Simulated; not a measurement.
# MoSe2/WS2: the cell at several levels of theory, part 3 of 3

The system is a MoSe2/WS2 bilayer, stacking AA, a generated structure that needn't be the ground state.

Plane waves. The steps go on from the part before.

**4. Relaxing with PBE-D4**

File input.yaml:

```yaml
crystal:
  lattice:
    - [3.2137990859, 0.0, 0.0]
    - [-1.6068995429, 2.783231651, 0.0]
    - [0.0, 0.0, 44.1502933648]
  atoms:
    - { symbol: Mo, position: [0.3333333333, 0.6666666667, 0.2396098507] }
    - { symbol: Se, position: [0.6666666667, 0.3333333333, 0.2780903273] }
    - { symbol: Se, position: [0.6666666667, 0.3333333333, 0.2011139395] }
    - { symbol: W, position: [0.3333333333, 0.6666666667, 0.3945774053] }
    - { symbol: S, position: [0.6666666667, 0.3333333333, 0.4298429833] }
    - { symbol: S, position: [0.6666666667, 0.3333333333, 0.3593576083] }
  periodic: [true, true, false]
kpoints:
  mp_grid: { grid: [12, 12, 1] }
hamiltonian:
  xc: pbe
  dispersion: d4
scf:
  occupations: { method: fermi_dirac, width: 0.02 }
relax:
  f_tol: 0.005
  cell: {}
output:
  write_density: true
  write_potential: true
  elf: true
  volumetric_format: npy
```

Launch:

```console
$ dft run input.yaml --threads 4 --pin off --max-ram 5529MiB --backend cpu --events-out ev --progress --plain --runs-dir out
```

Output:

```text
Warning: RAYON_NUM_THREADS=4 ignored (pool sized by the plan → 4); use --threads N
Engine: dft, aarch64-unknown-linux-gnu
Pseudopotentials: kind: paw
Pseudopotential: Mo, paw, valence charge 14, recommended cutoff 420 eV (normal), Mo.paw
Pseudopotential: Se, paw, valence charge 16, recommended cutoff 420 eV (normal), Se.paw
Pseudopotential: W, paw, valence charge 14, recommended cutoff 420 eV (normal), W.paw
Pseudopotential: S, paw, valence charge 6, recommended cutoff 420 eV (normal), S.paw
Functional definition: PBE
  parameter kappa = 0.804
  parameter beta = 0.06672455060314922
  exchange = pbe_x(kappa = kappa, mu = beta*pi^2/3)
  correlation = pbe_c(beta = beta)
Crystal: 6 atoms, lattice volume = 394.913 Å³
Basis set: ecut = 420 eV, 7839 PW (Γ), exchange–correlation on 48×48×600 points (8 copies of the dense FFT grid, shifted against one another)
Bands: 44, of which v1, the nominal top of the filled ones, is band 36 counted from 1 (35 counted from 0)
Symmetry: 6 space group operations
Space group: P3m1 (ITA 156), of the structure as read, at distance tolerance 7.3e-5 Å
k-points: 19 of 144 (time reversal used)
Non-local potential: Mo, projectors of the file, l = 0: 3, l = 1: 2, l = 2: 2, l = 3: 1
Non-local potential: Se, projectors of the file, l = 0: 2, l = 1: 2, l = 2: 3, l = 3: 1
Non-local potential: W, projectors of the file, l = 0: 3, l = 1: 2, l = 2: 2, l = 3: 1
Non-local potential: S, projectors of the file, l = 0: 2, l = 1: 2, l = 2: 2
PAW form: soft (Blöchl's): semilocal exchange-correlation on the pseudo side does not see the compensation charge
PAW one-centre angular grid: Mo, 590 points (default); XC on 64 Gauss nodes
PAW one-centre angular grid: Se, 590 points (default); XC on 64 Gauss nodes
PAW one-centre angular grid: W, 590 points (default); XC on 64 Gauss nodes
PAW one-centre angular grid: S, 110 points (default); XC on 64 Gauss nodes
Initial density: superposition of atomic densities (neutral atoms: chi_scale 0, normalization atom), corrected by the library's trained network
Initial wavefunctions: pseudopotential atomic-orbital guess
Functional: x = pbe(κ = 0.804, μ = 0.2195149727645171), c = pbe(β = 0.06672455060314922)
SCF iter   1: F=—  HF=-28089.862048 eV  |F-HF|=—  |Δ(HF+E_count)|=         —  Δρ=3.10e-3  dr2=9.67e-2  ethr=1.77e-3  ⟨swp⟩=16.4  Hψ=5573  notcnv=0
preconditioner: auto → Resta (q_TF=auto, 2.054 Å⁻¹)  ε∞=2.8  [insulator: Δε(μ)=1.068 eV  Ē_g=8.257 eV  σ=0.020 eV  W_gap=1.00  n_scr=28 (ndim 8)  ℏωp=11.2 eV  f_vac=0.691  D(μ)=0.00/eV (n_scr^D=0)  ε∞_Penn≈2.8  vacuum switching on, ρ_ref=4.9e-3 e/Å³]
SCF iter   2: F=—  HF=-28089.876571 eV  |F-HF|=—  |Δ(HF+E_count)|=   1.45e-2  Δρ=2.43e-3  dr2=1.43e-1  ethr=1.34e-4  ⟨swp⟩=3.9  Hψ=1960  notcnv=0  defer=50
SCF iter   3: F=—  HF=-28089.867151 eV  |F-HF|=—  |Δ(HF+E_count)|=   9.42e-3  Δρ=1.20e-3  dr2=7.91e-3  ethr=1.34e-4  ⟨swp⟩=3.0  Hψ=1187  notcnv=0  defer=50
SCF iter   4: F=—  HF=-28089.869746 eV  |F-HF|=—  |Δ(HF+E_count)|=   2.60e-3  Δρ=6.84e-4  dr2=4.99e-3  ethr=1.10e-5  ⟨swp⟩=3.3  Hψ=1614  notcnv=0  defer=50
SCF iter   5: F=—  HF=-28089.869908 eV  |F-HF|=—  |Δ(HF+E_count)|=   1.63e-4  Δρ=1.65e-4  dr2=2.02e-4  ethr=6.93e-6  ⟨swp⟩=2.4  Hψ=1183  notcnv=0  defer=50
SCF iter   6: F=—  HF=-28089.869930 eV  |F-HF|=—  |Δ(HF+E_count)|=   2.11e-5  Δρ=9.41e-5  dr2=3.59e-5  ethr=2.81e-7  ⟨swp⟩=3.2  Hψ=1796  notcnv=0  defer=50
SCF iter   7: F=—  HF=-28089.869791 eV  |F-HF|=—  |Δ(HF+E_count)|=   1.38e-4  Δρ=4.38e-5  dr2=1.72e-5  ethr=4.99e-8  ⟨swp⟩=3.3  Hψ=1771  notcnv=0  defer=50
SCF iter   8: F=—  HF=-28089.869788 eV  |F-HF|=—  |Δ(HF+E_count)|=   3.16e-6  Δρ=2.22e-5  dr2=4.26e-6  ethr=2.38e-8  ⟨swp⟩=3.3  Hψ=1680  notcnv=0  defer=50
SCF iter   9: F=—  HF=-28089.869787 eV  |F-HF|=—  |Δ(HF+E_count)|=   5.77e-7  Δρ=1.39e-5  dr2=1.67e-6  ethr=5.91e-9  ⟨swp⟩=3.3  Hψ=1657  notcnv=0  defer=50
SCF iter  10: F=-28089.869788 eV  HF=-28089.869788 eV  |F-HF|=8.06e-8  |Δ(HF+E_count)|=   2.03e-7  Δρ=3.58e-6  dr2=6.01e-8  ethr=1.39e-10  ⟨swp⟩=14.9  Hψ=9076  notcnv=0
SCF 1 converged in 10 iterations: F = -28089.869788 eV  dr2 = 6.01e-8
relax step   1: F+E_penalty+E_count = -28089.86978765 eV  Δ(F+E_penalty+E_count) = +0.000e0 eV  max|allowed force component| = 1.549e-2 eV/Å  Δτ_max = 0.0000 Å  P = -0.028 N/m  Ω = 394.913 Å³  fix = [c, alpha, beta]  reactions: c -0.000 N/m  (10 SCF iters, dr2 threshold 1.00e-7 eV, accepted)
[... 17 lines left out ...]
relax step   2: F+E_penalty+E_count = -28089.86941537 eV  Δ(F+E_penalty+E_count) = +3.723e-4 eV  max|allowed force component| = 3.510e-2 eV/Å  Δτ_max = 0.0395 Å  P = -0.019 N/m  Ω = 395.187 Å³  energy of the carried Pulay correction = -1.197e-5 eV  fix = [c, alpha, beta]  (11 SCF iters, dr2 threshold 1.50e-8 eV, rejected (line search))
[... 18 lines left out ...]
relax step   3: F+E_penalty+E_count = -28089.86995011 eV  Δ(F+E_penalty+E_count) = -1.625e-4 eV  max|allowed force component| = 1.988e-3 eV/Å  Δτ_max = 0.0155 Å  P = +0.017 N/m  Ω = 394.885 Å³  energy of the carried Pulay correction = +1.238e-6 eV  fix = [c, alpha, beta]  reactions: c +0.000 N/m  (14 SCF iters, accepted)
[... 13 lines left out ...]
relax step   4: F+E_penalty+E_count = -28089.86994871 eV  Δ(F+E_penalty+E_count) = +1.400e-6 eV  max|allowed force component| = 1.988e-3 eV/Å  Δτ_max = 0.0000 Å  P = +0.017 N/m  Ω = 394.885 Å³  fix = [c, alpha, beta]  reactions: c +0.000 N/m  stress off target by 1.70e-2 N/m on what of the cell is left free  SCF on the basis re-selected at this cell (its energy is not comparable with the rows above)  (8 SCF iters)
basis re-selected at this cell: Δ(F+E_penalty+E_count) = +1.400e-6 eV, ΔP = +0.000 N/m vs the last step (what re-selecting the basis moved, of the pressure what is left beyond the Pulay correction that the steps carried, after the strain that the cell walked since its last selection, with what the two solves' SCF thresholds leave and, on support functions, any second-order correction that the steps lacked; it is no measure of the basis error at this ecutwfc). This SCF's stress stands 1.70e-2 N/m from its target on what of the cell is left free (relax.cell.stress_2d_tol is 5.00e-2 N/m) and its largest allowed force component is 1.99e-3 eV/Å (relax.f_tol is 5.00e-3 eV/Å): within both
WARN: The output density's exchange-correlation potential varies sharply where the density is thin. Do not read a vacuum level from v_tot or v_xc, or from such a field of the output density. On a cell that repeats whose density bears no net charge and no dipole along the vacuum's axis use v_es (v_loc + v_h of the components); under efield.dipole_correction with no amplitude use v_es + v_field, which holds any external_charges[].barrier, or the levels of the report's work_function block, which leave it out; under a non-zero efield.amplitude the vacuum is tilted and has no level; on a cell that repeats and bears such a dipole with no correction it is tilted too, and efield.dipole_correction with no amplitude gives each side of its ramp a level where efield: is served; in a cell that repeats whose density bears a net charge (total_charge, or a fill off its count) it is curved and has none; of a slab under crystal.periodic whose density bears no net charge use v_es, which has a level on each side, short of where the two are joined; of another it falls or rises all the way out and has none; of a slab beside external_charges read slab_vacuum_level instead, which it has where they leave it neutral. The grid or the basis barely resolves most such structure, and the values can differ between equally converged runs; as a rule a tighter scf.convergence.dr2_threshold does not remove it. Where the density itself ripples (under the LDA too) a higher basis.ecutwfc lessens it. The files hold the spikes' plane waves up to the density's cutoff. Files: v_tot_of_output_density and the like, and their columns of v_z.tsv (output.write_potential); v_xc_of_output_density and the like, and their columns of v_comp_z.tsv (output.write_potential_components). Measured: with its Gaussian average of σ = 0.25 Å subtracted twice, the exchange-correlation potential is over 0.1 eV at 3 of the grid points where the equally averaged density (valence and model cores) is under 1e-3 e/Å³, and 0.130 eV at the most among them, at an averaged density of 8.7e-10 e/Å³. See output.write_potential in the manual, Limitations
SCF converged after 8 iterations
Free energy (F): -28089.869949 eV
Harris-Foulkes:  -28089.869949 eV  (|F-HF|=5.46e-11)
Internal energy: -28089.869949 eV  (E = F + TS)
E sigma→0 (E₀):  -28089.869949 eV
Fermi energy:    -4.639825 eV
--- Per-component energies (eV) ---
  E_band       = -2232.176448
  E_kinetic    = 1346.370029
  E_local      = -372869.195394  (includes V_loc(G=0)·N_el)
  E_nonlocal   = -990.712594
  E_hartree    = 185482.336157
  E_xc         = -855.235805
  E_vxc        = -841.978301  (∫ρ·V_xc dr)
  E_paw        = -16787.130384  (= ΣΔE_a)
  E_vpaw       = 158.668845  (= ΣTr[D̂ρ^β])
  E_aug_tail   = -0.001214  (compensation charges beyond the density's cutoff)
  E_ewald      = 176586.041015
  E_disp       = -2.341757  (pairwise vdW)
  E_smearing   = -0.000000  (= −TS)
  E_closure    = 0.000000  (closes the sum)
  Σ components = -28089.869949   (vs F -28089.869949, Δ=0.00e0)
--- Forces (eV/Å), atoms counted from 1 ---
  atom   1  Mo     0.00000000     0.00000000    -0.00024793
  atom   2  Se     0.00000000    -0.00000000     0.00004752
  atom   3  Se     0.00000000    -0.00000000     0.00145757
  atom   4  W     -0.00000000     0.00000000     0.00027131
  atom   5  S      0.00000000     0.00000000    -0.00198785
  atom   6  S      0.00000000     0.00000000     0.00045943
  max |Σ_I F_I| component: 5.23e-8 eV/Å
--- 2D stress c σ (N/m, compression-positive) ---
        0.016958       0.000000       0.000000
       -0.000000       0.016958      -0.000000
        0.000000      -0.000000       0.000000
  P = ½ c Tr σ = 0.0170 N/m
--- Band table (eV; the first three rows and the last of 19) ---
  k-point 0: bands = ["-79.7319", "-65.9710", "-52.6351", "-52.6351", "-52.6287", "-52.6287", "-52.5931", "-52.5931", "-52.5890", "-52.5890", "-52.5775", "-52.5738", "-43.9901", "-43.8682", "-43.8682", "-40.1812", "-39.9023", "-39.9023", "-20.4295", "-19.7193", "-18.8029", "-18.7150", "-12.0139", "-10.8708", "-8.6764", "-8.6764", "-7.9838", "-7.4554", "-7.4554", "-7.1875", "-7.1852", "-7.1852", "-6.1509", "-6.1509", "-5.9193", "-5.4284", "-2.9348", "-2.9348", "-2.7411", "-2.7411", "-2.0973", "-2.0973", "-1.9059", "-1.9059"]
[... 3 lines left out ...]
--- Relaxed structure (3 steps of the walk, 2 accepted, 1 SCFs on fresh bases) ---
  F+E_penalty+E_count = -28089.86994871 eV   max|allowed force component| = 1.988e-3 eV/Å   (the final SCF, on the basis selected at the relaxed cell)
  cell:  # Å, volume = 394.8850 Å³
    - [3.21368413734831, -2.8866512139665503e-11, -2.2760981139460905e-94]
    - [-1.606842068649156, 2.7831321026971487, 4.5521874492091825e-94]
    - [-3.1268413728159485e-93, 5.41583419944794e-93, 44.1502933648]
  atoms:
    - { symbol: Mo, position: [0.33333333333333326, 0.6666666666666666, 0.23926154577052533] }
    - { symbol: Se, position: [0.6666666666666665, 0.3333333333333333, 0.2777395359566887] }
    - { symbol: Se, position: [0.6666666666666665, 0.3333333333333333, 0.20078523458548636] }
    - { symbol: W, position: [0.33333333333333326, 0.6666666666666666, 0.39492315916453363] }
    - { symbol: S, position: [0.6666666666666665, 0.3333333333333333, 0.43017681288744214] }
    - { symbol: S, position: [0.6666666666666665, 0.3333333333333333, 0.3597058260353236] }
```

Run time: 49 s. Hardware: 4 threads of Arm Neoverse V1, shared host; peak memory 0.92 GiB.

Ionic steps:

| step | energy change (meV/atom) | largest force (eV/Å) | area (Å²/atom) |
| --- | --- | --- | --- |
| 1 | 0.0 | 0.0155 | 1.491 |
| 2* | 0.1 | 0.0351 | 1.492 |
| 3 | 0.0 | 0.0020 | 1.491 |
| 4 | 0.0 | 0.0020 | 1.491 |

A star marks a trial step that the optimiser took back.

The table lists every geometry solved, with passes on a fresh basis, whose energies don't compare exactly with the rows above.

|  | before | after | change |
| --- | --- | --- | --- |
| a (Å) | 3.214 | 3.214 | -0.00 % |
| area (Å²/atom) | 1.491 | 1.491 | -0.01 % |
| shortest distance (Å) | 2.421 | 2.421 | -0.00 % |
| thickness (Å) | 10.098 | 10.128 | +0.029 Å |

Density in a lattice plane of the grid's cell (edges 3.21 and 44.15 Å, at 0.333 of the third edge), which holds Se and S.

Ten even steps from ' ' (0.00 e/Å³) to '@' (36.66 e/Å³):
```
            
            
            
            
            
            
            
            
            
            
            
            
            
            
            
      ..@@..
            
            
            
            
```
Columns run along the first of these edges and rows up along the second, over one cell in 6 and 20 even steps from the bottom left corner. Atoms in the plane (fractional): Se at (0.67, 0.28), Se at (0.67, 0.20), S at (0.67, 0.43), S at (0.67, 0.36).

ELF in the same plane.

Ten even steps from '0' (0.00) to '9' (0.95):
```
000000
000000
000000
000000
000000
000000
000000
000000
000000
000000
505999
232222
716979
505898
222444
726616
000232
000000
000000
000000
```
Columns run along the first of these edges and rows up along the second, over one cell in 6 and 20 even steps from the bottom left corner. Atoms in the plane (fractional): Se at (0.67, 0.28), Se at (0.67, 0.20), S at (0.67, 0.43), S at (0.67, 0.36).

Both are smooth fields of the valence electrons: close to the nuclei they are not physical.

Outside the cores ELF peaks at 0.96 beside S, off the lines to its neighbours, 0.9 Å from S; 0.89 beside Se, off the lines to its neighbours, 0.9 Å from Se; 0.87 on the S–W line, 0.8 Å from S.

**5. All levels compared**

This closing draws on all 3 parts.

| level | a (Å) | area (Å²/atom) | SCF geometries |
| --- | --- | --- | --- |
| PBE-D3(BJ) | 3.214 | 1.491 | 9 |
| r2SCAN+rVV10 | 3.231 | 1.507 | 7 |
| PBE-D4 | 3.214 | 1.491 | 4 |

The first relaxation changed the area by -22.0 % from the start. The area spreads over 1.1 % between the levels.
